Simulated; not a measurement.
**EuBe4: one candidate of a structure search**

The task: take a trial cell of EuBe4 to zero force and stress.

Method: DFT PBE, scalar-relativistic, plane waves, PAW.

## (1) The starting structure

Symmetry: Im-3m, No. 229, cubic system. Conventional cell: a = 4.840 Å, b = 4.840 Å, c = 4.840 Å, α = 90.00°, β = 90.00°, γ = 90.00°. Eu (site symmetry m-3m) has 8 Be at 2.10 Å as nearest neighbours. Around Be (site symmetry -3m) lie 2 Eu at 2.10 Å.

Structure file:

```
Eu Be
1.0
    -2.41994    2.41994    2.41994
     2.41994   -2.41994    2.41994
     2.41994    2.41994   -2.41994
Eu Be
1 4
Direct
  0.00000 0.00000 0.00000
  0.50000 0.50000 0.50000
  0.50000 0.00000 0.00000
  0.00000 0.00000 0.50000
  0.00000 0.50000 0.00000
```

Recipe of the guess: species swapped into a database cell of Hg4Pt (Im-3m, No. 229), with Be on the Hg sites and Eu on the Pt sites. Its size is a rough estimate.

## (2) A first look at the guess

input.yaml reads:

```yaml
crystal:
  lattice:
    - [-2.41994459, 2.41994459, 2.41994459]
    - [2.41994459, -2.41994459, 2.41994459]
    - [2.41994459, 2.41994459, -2.41994459]
  atoms:
    - { symbol: Eu, position: [0.0, 0.0, 0.0], spin: 7.0 }
    - { symbol: Be, position: [0.5, 0.5, 0.5] }
    - { symbol: Be, position: [0.5, 0.0, 0.0] }
    - { symbol: Be, position: [0.0, 0.0, 0.5] }
    - { symbol: Be, position: [0.0, 0.5, 0.0] }
basis:
  ecutwfc: 420
kpoints:
  mp_grid: { grid: [6, 6, 6] }
hamiltonian:
  xc: pbe
scf:
  occupations: { method: gaussian, width: 0.1 }
  lower_state_search: "off"
output:
  forces: true
  stress: true
  eigenvalues: true
  populations: true
magnetization:
  spin_polarized: true
```

Command:

```sh
> dft run input.yaml --threads 1 --pin off --max-ram 2048MiB --backend cpu --events-out ev --progress --plain --runs-dir out
```

What it wrote, shortened:

```text
Warning: RAYON_NUM_THREADS=1 ignored (pool sized by the plan → 1); use --threads N
Eu: projections on atomic orbitals take those of the free atom [Kr 4d10] 4f7 5s2 5p6 5d0 6s2, of charge +0.00 (hamiltonian.pseudopotentials.projection_atoms); the dataset's partial waves leave at most 1.0e-3 of an orbital's norm unspanned inside its sphere
[...]
Pseudopotentials: kind: paw
Pseudopotential: Eu, paw, valence charge 17, recommended cutoff 420 eV (normal), Eu.paw
Pseudopotential: Be, paw, valence charge 2, recommended cutoff 420 eV (normal), Be.paw
Functional definition: PBE
[...]
Crystal: 5 atoms, lattice volume = 56.686 Å³
Basis set: ecut = 420 eV, 1061 PW (Γ), exchange–correlation on 60×60×60 points (8 copies of the dense FFT grid, shifted against one another)
Bands: 21, of which v1, the nominal top of the filled ones, is band 13 counted from 1 (12 counted from 0)
Symmetry: 48 space group operations
Space group: Im-3m (ITA 229), of the structure as read, at distance tolerance 3.8e-5 Å
Magnetic group: BNS 229.140 (UNI 1642), of the structure as read, at distance tolerance 3.8e-5 Å
k-points: 16 of 216
[...]
Starting moments: Σ|m| = 7 μB on 1 of 5 sites
[...]
SCF iter   1: F=—  HF=-9122.561440 eV  |F-HF|=—  |Δ(HF+E_count)|=         —  Δρ=2.06e-1 (↑1.86e-1 ↓2.06e-1)  dr2=3.06e0  dr2_m=1.95e1  M=7.979 μB ∫|m|=8.002 μB  β_m=1.00  ethr=3.10e-3  ⟨swp⟩=6.0  Hψ=3586  notcnv=0
[...]
Absolute magnetization: 8.0246 μB (∫|ρ↑−ρ↓|, with the PAW one-centre terms)
Spin contamination: 0.0876 ħ² per cell (⟨S²⟩ above its minimum at these occupations)
Per-site moments (μB) at R_I (Å): [(6.32218598363573, 0.8644900649099212), (0.13046549593778864, 0.8644900649099212), (0.13046549593778478, 0.8644900649099212), (0.13046549593778958, 0.8644900649099212), (0.1304654959377889, 0.8644900649099212)]
Free energy (F): -9123.477904 eV
[...]
E sigma→0 (E₀):  -9123.469508 eV
Entropy (-TS):   -0.016791 eV (-3.358 meV/atom)
Fermi energy:    10.727140 eV
[...]
--- Forces (eV/Å), atoms counted from 1 ---
  atom   1  Eu    -0.00000000     0.00000000     0.00000000
  atom   2  Be     0.00000000     0.00000000     0.00000000
  atom   3  Be     0.00000000    -0.00000000    -0.00000000
  atom   4  Be     0.00000000     0.00000000    -0.00000000
  atom   5  Be     0.00000000    -0.00000000     0.00000000
[...]
--- Stress (GPa, compression-positive) ---
       41.835498       0.000000       0.000000
        0.000000      41.835498      -0.000000
        0.000000      -0.000000      41.835498
  P = ⅓ Tr σ = 41.8355 GPa (418.355 kbar)
--- Band table (eV; the first three rows and the last of 32) ---
  k-point 0 ↑: bands = ["-30.4898", "-10.0683", "-10.0683", "-10.0683", "3.4080", "8.9752", "8.9752", "8.9752", "9.5432", "9.5432", "9.5432", "9.6232", "9.9654", "9.9654", "9.9654", "12.0267", "12.0267", "12.1796", "12.1796", "12.1796", "15.1459"]
[...]
--- Löwdin populations: 5 sites ---
  site symbol       q [e]    m [muB]
     0     Eu     21.3358     7.9422
     1     Be      0.6217    -0.0036
     2     Be      0.6217    -0.0036
     3     Be      0.6217    -0.0036
     4     Be      0.6217    -0.0036
  spilling = 0.047093 (of n_electrons = 25.000000)
```

It took 4.1 s on 1 thread of Intel Xeon Platinum 8375C at 2.90GHz (Ice Lake), shared host; peak memory 0.37 GiB.

Per atom:

```
atom  moment in the atom's sphere (μB)  Löwdin electrons
 Eu1                              6.32             21.34
 Be2                              0.13              0.62
 Be3                              0.13              0.62
 Be4                              0.13              0.62
 Be5                              0.13              0.62
```

The Löwdin counts miss 1.18 of the 25 electrons, which the atomic orbitals do not span, so they are no charges.

Read-out: pressure 41.8 GPa, largest force 0.00 eV/Å, gap on this mesh none (metal). A cheap, loose relaxation comes first.

## (3) Coarse relaxation

input.yaml: that of step 2 with these lines changed.

```diff
@@ -27 +27,6 @@
   spin_polarized: true
+relax:
+  adjacent_minimum: "off"
+  f_tol: 0.04
+  max_steps: 70
+  cell: { stress_tol: 0.4 }
```

Command:

```sh
> dft run input.yaml --threads 1 --pin off --max-ram 2048MiB --backend cpu --events-out ev --progress --plain --runs-dir out
```

What it wrote:

```text
Warning: RAYON_NUM_THREADS=1 ignored (pool sized by the plan → 1); use --threads N
Eu: projections on atomic orbitals take those of the free atom [Kr 4d10] 4f7 5s2 5p6 5d0 6s2, of charge +0.00 (hamiltonian.pseudopotentials.projection_atoms); the dataset's partial waves leave at most 1.0e-3 of an orbital's norm unspanned inside its sphere
Engine: dft, x86_64-unknown-linux-gnu
[... 4 set-up lines as earlier in the session ...]
  parameter kappa = 0.804
  parameter beta = 0.06672455060314922
  exchange = pbe_x(kappa = kappa, mu = beta*pi^2/3)
  correlation = pbe_c(beta = beta)
Crystal: 5 atoms, lattice volume = 56.686 Å³
Basis set: ecut = 420 eV, 1061 PW (Γ), exchange–correlation on 60×60×60 points (8 copies of the dense FFT grid, shifted against one another)
Bands: 21, of which v1, the nominal top of the filled ones, is band 13 counted from 1 (12 counted from 0)
[... 2 set-up lines as earlier in the session ...]
Magnetic group: BNS 229.140 (UNI 1642), of the structure as read, at distance tolerance 3.8e-5 Å
k-points: 16 of 216
Non-local potential: Eu, projectors of the file, l = 0: 3, l = 1: 2, l = 2: 2, l = 3: 3
Non-local potential: Be, projectors of the file, l = 0: 2, l = 1: 2, l = 2: 1
PAW form: soft (Blöchl's): semilocal exchange-correlation on the pseudo side does not see the compensation charge
PAW one-centre angular grid: Eu, 590 points (default); XC on 64 Gauss nodes
PAW one-centre angular grid: Be, 110 points (default); XC on 64 Gauss nodes
Initial density: superposition of atomic densities (chi_scale 0.1, normalization cell)
Starting moments: Σ|m| = 7 μB on 1 of 5 sites
Initial wavefunctions: pseudopotential atomic-orbital guess
Functional: x = pbe(κ = 0.804, μ = 0.2195149727645171), c = pbe(β = 0.06672455060314922)
SCF iter   1: F=—  HF=-9122.561440 eV  |F-HF|=—  |Δ(HF+E_count)|=         —  Δρ=2.06e-1 (↑1.86e-1 ↓2.06e-1)  dr2=3.06e0  dr2_m=1.95e1  M=7.979 μB ∫|m|=8.002 μB  β_m=1.00  ethr=3.10e-3  ⟨swp⟩=6.0  Hψ=3586  notcnv=0
preconditioner: auto → Kerker (q_TF=auto, 2.380 Å⁻¹)  [metal: Δε(μ)=0.005 eV  Ē_g=9.205 eV  σ=0.100 eV  W_gap=0.03  n_scr=12 (ndim 8)  ℏωp=23.7 eV  f_vac=0.000  D(μ)=4.65/eV (n_scr^D=54)]
spin=Collinear: Kerker preconditioning applied to the charge; magnetization (m = ρ↑ − ρ↓) channel mixes plain (no charge-response kernel on spin).
SCF iter   2: F=—  HF=-9116.535225 eV  |F-HF|=—  |Δ(HF+E_count)|=    6.03e0  Δρ=3.38e-2 (↑3.37e-2 ↓3.38e-2)  dr2=2.01e0  dr2_m=2.84e-1  M=7.909 μB ∫|m|=8.009 μB  β_m=1.00  ethr=3.10e-3  ⟨swp⟩=3.0  Hψ=1870  notcnv=0  defer=34
SCF iter   3: F=—  HF=-9116.857545 eV  |F-HF|=—  |Δ(HF+E_count)|=   3.22e-1  Δρ=7.67e-2 (↑7.67e-2 ↓1.14e-2)  dr2=3.23e0  dr2_m=6.94e-1  M=7.141 μB ∫|m|=7.262 μB  β_m=0.30  ethr=3.10e-3  ⟨swp⟩=3.6  Hψ=1523  notcnv=0  defer=32
SCF iter   4: F=—  HF=-9120.633634 eV  |F-HF|=—  |Δ(HF+E_count)|=    3.78e0  Δρ=1.17e-2 (↑1.17e-2 ↓8.14e-3)  dr2=5.78e-2  dr2_m=2.50e-2  M=7.787 μB ∫|m|=7.916 μB  β_m=1.00  ethr=3.10e-3  ⟨swp⟩=2.5  Hψ=1498  notcnv=0  defer=29
SCF iter   5: F=—  HF=-9122.157837 eV  |F-HF|=—  |Δ(HF+E_count)|=    1.52e0  Δρ=1.43e-2 (↑1.43e-2 ↓5.44e-3)  dr2=1.41e-1  dr2_m=1.67e-2  M=7.867 μB ∫|m|=8.019 μB  β_m=1.00  ethr=2.31e-4  ⟨swp⟩=2.1  Hψ=1293  notcnv=0  defer=29
SCF iter   6: F=—  HF=-9122.786470 eV  |F-HF|=—  |Δ(HF+E_count)|=   6.29e-1  Δρ=5.10e-3 (↑5.10e-3 ↓1.60e-3)  dr2=4.77e-3  dr2_m=5.10e-3  M=7.823 μB ∫|m|=7.977 μB  β_m=0.30  ethr=2.31e-4  ⟨swp⟩=2.6  Hψ=1498  notcnv=0  defer=30
SCF iter   7: F=—  HF=-9123.143749 eV  |F-HF|=—  |Δ(HF+E_count)|=   3.57e-1  Δρ=2.36e-3 (↑1.57e-3 ↓2.36e-3)  dr2=1.69e-3  dr2_m=1.65e-3  M=7.845 μB ∫|m|=8.002 μB  β_m=1.00  ethr=1.91e-5  ⟨swp⟩=2.0  Hψ=1266  notcnv=0  defer=29
SCF iter   8: F=—  HF=-9123.326146 eV  |F-HF|=—  |Δ(HF+E_count)|=   1.82e-1  Δρ=3.43e-3 (↑3.43e-3 ↓6.36e-4)  dr2=3.71e-3  dr2_m=2.10e-3  M=7.834 μB ∫|m|=7.993 μB  β_m=0.30  ethr=6.75e-6  ⟨swp⟩=2.1  Hψ=1224  notcnv=0  defer=29
SCF iter   9: F=—  HF=-9123.401555 eV  |F-HF|=—  |Δ(HF+E_count)|=   7.54e-2  Δρ=1.26e-3 (↑1.26e-3 ↓7.51e-4)  dr2=1.74e-4  dr2_m=5.13e-4  M=7.846 μB ∫|m|=8.007 μB  β_m=1.00  ethr=6.75e-6  ⟨swp⟩=2.0  Hψ=1034  notcnv=0  defer=29
SCF iter  10: F=—  HF=-9123.442373 eV  |F-HF|=—  |Δ(HF+E_count)|=   4.08e-2  Δρ=3.59e-4 (↑3.59e-4 ↓2.77e-4)  dr2=4.59e-5  dr2_m=3.72e-5  M=7.857 μB ∫|m|=8.020 μB  β_m=1.00  ethr=6.94e-7  ⟨swp⟩=2.5  Hψ=1160  notcnv=0  defer=29
SCF iter  11: F=—  HF=-9123.460170 eV  |F-HF|=—  |Δ(HF+E_count)|=   1.78e-2  Δρ=4.26e-4 (↑4.26e-4 ↓1.89e-4)  dr2=3.65e-5  dr2_m=4.74e-5  M=7.856 μB ∫|m|=8.020 μB  β_m=0.30  ethr=1.84e-7  ⟨swp⟩=3.0  Hψ=1455  notcnv=0  defer=29
SCF iter  12: F=—  HF=-9123.468923 eV  |F-HF|=—  |Δ(HF+E_count)|=   8.75e-3  Δρ=2.24e-4 (↑2.05e-4 ↓2.24e-4)  dr2=1.93e-6  dr2_m=2.37e-5  M=7.858 μB ∫|m|=8.022 μB  β_m=0.30  ethr=1.46e-7  ⟨swp⟩=2.1  Hψ=1066  notcnv=0  defer=29
Mixer restart at iter 12: flushing history
spin-set hold released at iteration 12 (settled: charge residual and site-moment steps within their bounds): the magnetisation degrees of freedom join the quasi-Newton model from the next iteration; the mixer history was flushed
SCF iter  13: F=—  HF=-9123.473367 eV  |F-HF|=—  |Δ(HF+E_count)|=   4.44e-3  Δρ=2.57e-4 (↑2.11e-4 ↓2.57e-4)  dr2=6.37e-5  dr2_m=1.26e-5  M=7.859 μB ∫|m|=8.024 μB  β_m=0.65  ethr=7.71e-9  ⟨swp⟩=3.1  Hψ=1446  notcnv=0  defer=29
SCF iter  14: F=—  HF=-9123.478690 eV  |F-HF|=—  |Δ(HF+E_count)|=   5.32e-3  Δρ=3.29e-3 (↑3.29e-3 ↓2.11e-4)  dr2=5.54e-3  dr2_m=1.42e-3  M=7.841 μB ∫|m|=8.005 μB  β_m=0.41  ethr=7.71e-9  ⟨swp⟩=4.2  Hψ=1959  notcnv=0  defer=29
SCF iter  15: F=—  HF=-9123.477930 eV  |F-HF|=—  |Δ(HF+E_count)|=   7.61e-4  Δρ=6.18e-4 (↑6.18e-4 ↓1.21e-4)  dr2=1.39e-4  dr2_m=6.87e-5  M=7.856 μB ∫|m|=8.021 μB  β_m=0.70  ethr=7.71e-9  ⟨swp⟩=3.8  Hψ=1917  notcnv=0  defer=28
SCF iter  16: F=—  HF=-9123.477921 eV  |F-HF|=—  |Δ(HF+E_count)|=   8.90e-6  Δρ=2.84e-4 (↑2.84e-4 ↓4.25e-5)  dr2=3.23e-5  dr2_m=1.33e-5  M=7.857 μB ∫|m|=8.023 μB  β_m=0.85  ethr=7.71e-9  ⟨swp⟩=2.3  Hψ=1205  notcnv=0  defer=27
SCF iter  17: F=—  HF=-9123.477904 eV  |F-HF|=—  |Δ(HF+E_count)|=   1.70e-5  Δρ=1.10e-5 (↑1.10e-5 ↓4.07e-6)  dr2=7.21e-8  dr2_m=1.82e-8  M=7.859 μB ∫|m|=8.024 μB  β_m=0.83  ethr=7.71e-9  ⟨swp⟩=2.2  Hψ=1077  notcnv=0  defer=27
SCF iter  18: F=-9123.477904 eV  HF=-9123.477904 eV  |F-HF|=2.14e-8  |Δ(HF+E_count)|=   9.64e-9  Δρ=6.74e-6 (↑6.74e-6 ↓2.66e-6)  dr2=2.95e-8  dr2_m=6.01e-9  M=7.859 μB ∫|m|=8.025 μB  ethr=2.88e-10  ⟨swp⟩=6.6  Hψ=3155  notcnv=0
SCF 1 converged in 18 iterations: F = -9123.477904 eV  dr2 = 2.95e-8
relax step   1: F+E_penalty+E_count = -9123.47790368 eV  Δ(F+E_penalty+E_count) = +0.000e0 eV  max|allowed force component| = 8.628e-31 eV/Å  Δτ_max = 0.0000 Å  P = +41.835 GPa  Ω = 56.686 Å³  (18 SCF iters, dr2 threshold 1.00e-7 eV, accepted)
[... from here on, the SCF cycles and remarks between the steps are left out ...]
relax step   2: F+E_penalty+E_count = -9125.25342726 eV  Δ(F+E_penalty+E_count) = -1.776e0 eV  max|allowed force component| = 3.994e-31 eV/Å  Δτ_max = 0.0000 Å  P = +25.419 GPa  Ω = 65.387 Å³  energy of the carried Pulay correction = -2.279e-3 eV  (10 SCF iters, dr2 threshold 5.00e-7 eV, accepted)
relax step   3: F+E_penalty+E_count = -9126.42216493 eV  Δ(F+E_penalty+E_count) = -1.169e0 eV  max|allowed force component| = 1.045e-30 eV/Å  Δτ_max = 0.0000 Å  P = +14.568 GPa  Ω = 74.936 Å³  energy of the carried Pulay correction = -4.437e-3 eV  (12 SCF iters, dr2 threshold 5.00e-7 eV, accepted)
relax step   4: F+E_penalty+E_count = -9127.11740545 eV  Δ(F+E_penalty+E_count) = -6.952e-1 eV  max|allowed force component| = 1.088e-30 eV/Å  Δτ_max = 0.0000 Å  P = +7.178 GPa  Ω = 85.372 Å³  energy of the carried Pulay correction = -6.470e-3 eV  (12 SCF iters, dr2 threshold 5.00e-7 eV, accepted)
relax step   5: F+E_penalty+E_count = -9127.38047957 eV  Δ(F+E_penalty+E_count) = -2.631e-1 eV  max|allowed force component| = 5.374e-31 eV/Å  Δτ_max = 0.0000 Å  P = +0.256 GPa  Ω = 97.038 Å³  energy of the carried Pulay correction = -8.427e-3 eV  (10 SCF iters, dr2 threshold 5.00e-7 eV, accepted)
relax step   6: F+E_penalty+E_count = -9127.60133229 eV  Δ(F+E_penalty+E_count) = -2.209e-1 eV  max|allowed force component| = 9.425e-31 eV/Å  Δτ_max = 0.0000 Å  P = +3.712 GPa  Ω = 97.038 Å³  stress off target by 3.71e0 GPa  SCF on the basis re-selected at this cell (its energy is not comparable with the rows above)  (9 SCF iters)
relax step   7: F+E_penalty+E_count = -9127.72447734 eV  Δ(F+E_penalty+E_count) = -1.231e-1 eV  max|allowed force component| = 9.861e-32 eV/Å  Δτ_max = 0.0000 Å  P = +1.848 GPa  Ω = 104.344 Å³  energy of the carried Pulay correction = -1.388e-3 eV  (10 SCF iters, dr2 threshold 5.00e-7 eV, accepted)
relax step   8: F+E_penalty+E_count = -9127.77566054 eV  Δ(F+E_penalty+E_count) = -5.118e-2 eV  max|allowed force component| = 1.496e-31 eV/Å  Δτ_max = 0.0000 Å  P = +0.259 GPa  Ω = 112.751 Å³  energy of the carried Pulay correction = -3.483e-3 eV  (10 SCF iters, dr2 threshold 5.00e-7 eV, accepted)
relax step   9: F+E_penalty+E_count = -9127.77850462 eV  Δ(F+E_penalty+E_count) = -2.844e-3 eV  max|allowed force component| = 4.662e-30 eV/Å  Δτ_max = 0.0000 Å  P = +0.252 GPa  Ω = 112.751 Å³  stress off target by 2.52e-1 GPa  SCF on the basis re-selected at this cell (its energy is not comparable with the rows above)  (7 SCF iters)
basis re-selected at this cell: Δ(F+E_penalty+E_count) = -2.844e-3 eV, ΔP = -0.008 GPa vs the last step (what re-selecting the basis moved, of the pressure what is left beyond the Pulay correction that the steps carried, after the strain that the cell walked since its last selection, with what the two solves' SCF thresholds leave and, on support functions, any second-order correction that the steps lacked; it is no measure of the basis error at this ecutwfc). This SCF's stress stands 2.52e-1 GPa from its target on what of the cell is left free (relax.cell.stress_tol is 4.00e-1 GPa) and its largest allowed force component is 4.66e-30 eV/Å (relax.f_tol is 4.00e-2 eV/Å): within both
SCF converged after 7 iterations
Magnetization: 7.8642 μB (16.4321 up, 8.5679 down)
Absolute magnetization: 7.8848 μB (∫|ρ↑−ρ↓|, with the PAW one-centre terms)
Spin contamination: 0.0317 ħ² per cell (⟨S²⟩ above its minimum at these occupations)
Per-site moments (μB) at R_I (Å): [(6.643288539342814, 1.087196975571042), (0.1299784974786197, 1.087196975571042), (0.1299784974786183, 1.087196975571042), (0.12997849747862078, 1.087196975571042), (0.12997849747862136, 1.087196975571042)]
Free energy (F): -9127.778505 eV
Harris-Foulkes:  -9127.778505 eV  (|F-HF|=1.09e-11)
Internal energy: -9127.763049 eV  (E = F + TS)
E sigma→0 (E₀):  -9127.770777 eV
Entropy (-TS):   -0.015456 eV (-3.091 meV/atom)
Fermi energy:    4.015111 eV
--- Per-component energies (eV) ---
  E_band       = -113.538894
  E_kinetic    = 420.551961
  E_local      = -2839.341647  (includes V_loc(G=0)·N_el)
  E_nonlocal   = 477.759069
  E_hartree    = 1159.430579
  E_xc         = -249.349832
  E_vxc        = -277.070715  (∫ρ·V_xc dr)
  E_paw        = -6616.334784  (= ΣΔE_a)
  E_vpaw       = -214.298478  (= ΣTr[D̂ρ^β])
  E_aug_tail   = -0.000002  (compensation charges beyond the density's cutoff)
  E_ewald      = -1480.478393
  E_smearing   = -0.015456  (= −TS)
  E_closure    = 0.000000  (closes the sum)
  Σ components = -9127.778505   (vs F -9127.778505, Δ=0.00e0)
--- Forces (eV/Å), atoms counted from 1 ---
  atom   1  Eu     0.00000000    -0.00000000    -0.00000000
  atom   2  Be     0.00000000    -0.00000000     0.00000000
  atom   3  Be     0.00000000    -0.00000000    -0.00000000
  atom   4  Be     0.00000000    -0.00000000     0.00000000
  atom   5  Be     0.00000000    -0.00000000     0.00000000
  max |Σ_I F_I| component: 6.93e-30 eV/Å
--- Stress (GPa, compression-positive) ---
        0.251564       0.000000      -0.000000
        0.000000       0.251564       0.000000
        0.000000       0.000000       0.251564
  P = ⅓ Tr σ = 0.2516 GPa (2.516 kbar)
--- Band table (eV; the first three rows and the last of 32) ---
  k-point 0 ↑: bands = ["-36.8606", "-15.7578", "-15.7578", "-15.7578", "-1.6510", "2.6820", "2.6820", "2.6820", "3.3846", "3.3846", "3.3846", "3.4926", "3.6052", "3.6052", "3.6052", "5.0440", "5.0440", "5.0440", "5.2070", "5.2070", "5.2070"]
  k-point 1 ↑: bands = ["-36.8607", "-15.7584", "-15.7574", "-15.7574", "-1.4234", "2.2753", "2.3406", "2.7971", "3.3922", "3.4845", "3.4992", "3.5175", "3.6040", "3.6107", "3.6124", "4.4928", "4.6946", "4.8244", "5.0587", "5.1419", "5.5897"]
  k-point 2 ↑: bands = ["-36.8608", "-15.7595", "-15.7566", "-15.7566", "-0.7837", "1.4357", "1.9337", "3.0911", "3.3249", "3.4167", "3.5246", "3.5968", "3.6037", "3.6085", "3.6480", "3.6638", "4.5964", "4.6230", "4.6293", "4.9719", "6.8848"]
  k-point 15 ↓: bands = ["-33.7933", "-13.4371", "-13.4371", "-13.4371", "2.0294", "2.0294", "2.4507", "2.4507", "2.4507", "2.8250", "4.3438", "4.3438", "4.3438", "7.1259", "8.2248", "8.2248", "8.2248", "8.2960", "8.2960", "8.2960", "9.6445"]
--- Relaxed structure (7 steps of the walk, 7 accepted, 2 SCFs on fresh bases) ---
  F+E_penalty+E_count = -9127.77850462 eV   max|allowed force component| = 4.662e-30 eV/Å   (the final SCF, on the basis selected at the relaxed cell)
  cell:  # Å, volume = 112.7511 Å³
    - [-3.0433622618573968, 3.0433622618573968, 3.0433622618573968]
    - [3.0433622618573968, -3.0433622618573968, 3.0433622618573968]
    - [3.0433622618573968, 3.0433622618573968, -3.0433622618573968]
  atoms:
    - { symbol: Eu, position: [4.8912047403021845e-36, 9.616605930088781e-36, 1.6165846175578676e-35] }
    - { symbol: Be, position: [0.5, 0.5, 0.5] }
    - { symbol: Be, position: [0.5, 0.0, 0.0] }
    - { symbol: Be, position: [0.0, 0.0, 0.5] }
    - { symbol: Be, position: [0.0, 0.5, 0.0] }
--- Löwdin populations: 5 sites ---
  site symbol       q [e]    m [muB]
     0     Eu     19.6826     7.6273
     1     Be      1.0862     0.0137
     2     Be      1.0862     0.0137
     3     Be      1.0862     0.0137
     4     Be      1.0862     0.0137
  spilling = 0.038911 (of n_electrons = 25.000000)
```

Run time: 29 s. Hardware: 1 thread of Intel Xeon Platinum 8375C at 2.90GHz (Ice Lake), shared host; peak memory 0.46 GiB.

Step by step:

| step | energy from step 1 (eV/cell) | largest force component (eV/Å) | pressure (GPa) | volume (Å³) |
| --- | --- | --- | --- | --- |
| 1 | 0.0000 | 0.0000 | 41.84 | 56.69 |
| 2 | -1.7755 | 0.0000 | 25.42 | 65.39 |
| 3 | -2.9443 | 0.0000 | 14.57 | 74.94 |
| 4 | -3.6395 | 0.0000 | 7.18 | 85.37 |
| 5 | -3.9026 | 0.0000 | 0.26 | 97.04 |
| 6 | -4.1234 | 0.0000 | 3.71 | 97.04 |
| 7 | -4.2466 | 0.0000 | 1.85 | 104.34 |
| 8 | -4.2978 | 0.0000 | 0.26 | 112.75 |
| 9 | -4.3006 | 0.0000 | 0.25 | 112.75 |

Step 1 is the start. Steps 6, 9 each repeat the geometry before them on a plane-wave basis chosen anew, so the energy can jump there without any move.

Lengths and angles in the start's conventional setting:

|  | before | after | change |
| --- | --- | --- | --- |
| a (Å) | 4.840 | 6.087 | +25.8 % |
| b (Å) | 4.840 | 6.087 | +25.8 % |
| c (Å) | 4.840 | 6.087 | +25.8 % |
| volume (Å³/atom) | 11.34 | 22.55 | +98.9 % |
| shortest distance (Å) | 2.096 | 2.636 | +25.8 % |
| space group (0.01 Å) | Im-3m | Im-3m | same |

Forces and stress were held to the start's 48 operations: a distortion of lower symmetry was not tested.

By site:

| atom | moment in the atom's sphere (μB) | Löwdin electrons |
| --- | --- | --- |
| Eu1 | 6.64 | 19.68 |
| Be2 | 0.13 | 1.09 |
| Be3 | 0.13 | 1.09 |
| Be4 | 0.13 | 1.09 |
| Be5 | 0.13 | 1.09 |

The Löwdin counts miss 0.97 of the 25 electrons, which the atomic orbitals do not span, so they are no charges.

(Part 1 of 2 ends here.)
